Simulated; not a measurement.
# Sr3Y: the cost of one run

Computed with an electronic-structure code (DFT PBE, scalar-relativistic, plane waves, PAW, unless a step's input says otherwise).

## 1. Starting point

The structure is cubic, space group Fm-3m (No. 225). Conventional cell: a = 7.300 Å, b = 7.300 Å, c = 7.300 Å, α = 90.00°, β = 90.00°, γ = 90.00°. Y (site symmetry m-3m) has 8 Mg at 3.16 Å as nearest neighbours. Mg (site symmetry -43m) has 4 Y at 3.16 Å and 4 Mg at 3.16 Å as nearest neighbours. Mg (site symmetry m-3m) has 8 Mg at 3.16 Å as nearest neighbours.

Structure file:

```cif
data_structure
_symmetry_space_group_name_H-M 'P 1'
_symmetry_Int_Tables_number 1
_cell_length_a 5.1616
_cell_length_b 5.1616
_cell_length_c 5.1616
_cell_angle_alpha 60.000
_cell_angle_beta 60.000
_cell_angle_gamma 60.000
_cell_volume 97.24
loop_
_atom_site_label
_atom_site_type_symbol
_atom_site_fract_x
_atom_site_fract_y
_atom_site_fract_z
_atom_site_occupancy
Y1 Y 0.00000 0.00000 0.00000 1
Mg1 Mg 0.25000 0.25000 0.25000 1
Mg2 Mg 0.50000 0.50000 0.50000 1
Mg3 Mg 0.75000 0.75000 0.75000 1
```

The structure comes from the Materials Project (structure only).

## 2. One element swapped, cell strained: Mg → Sr, first probe

What differs from the listed cell: Sr takes all sites of Mg, and lengths are scaled by 1.159 as a first guess of the size; strain xx, yy, zz, yz, xz, xy = -3.4, -3.4, -3.4, +0.0, +0.0, +0.0 %.

Contents of input.yaml:

```yaml
crystal:
  lattice:
    - [0.0, 4.0848658625, 4.0848658625]
    - [4.0848658625, 0.0, 4.0848658625]
    - [4.0848658625, 4.0848658625, 0.0]
  atoms:
    - { symbol: "Y", position: [0.0, 0.0, 0.0] }
    - { symbol: Sr, position: [0.25, 0.25, 0.25] }
    - { symbol: Sr, position: [0.5, 0.5, 0.5] }
    - { symbol: Sr, position: [0.75, 0.75, 0.75] }
basis:
  ecutwfc: 420
kpoints:
  mp_grid: { grid: [4, 4, 4] }
hamiltonian:
  xc: pbe
scf:
  occupations: { method: gaussian, width: 0.1 }
output:
  forces: true
  stress: true
  eigenvalues: true
```

Launch:

```console
$ dft run input.yaml --threads 1 --pin off --max-ram 1331MiB --backend cpu --events-out ev --progress --plain --runs-dir out
```

**Question.** How long does this run take on 1 thread of an x86-64 CPU, shared host, and how much memory does it need?

About 3.4 s, with a peak of 0.38 GiB.
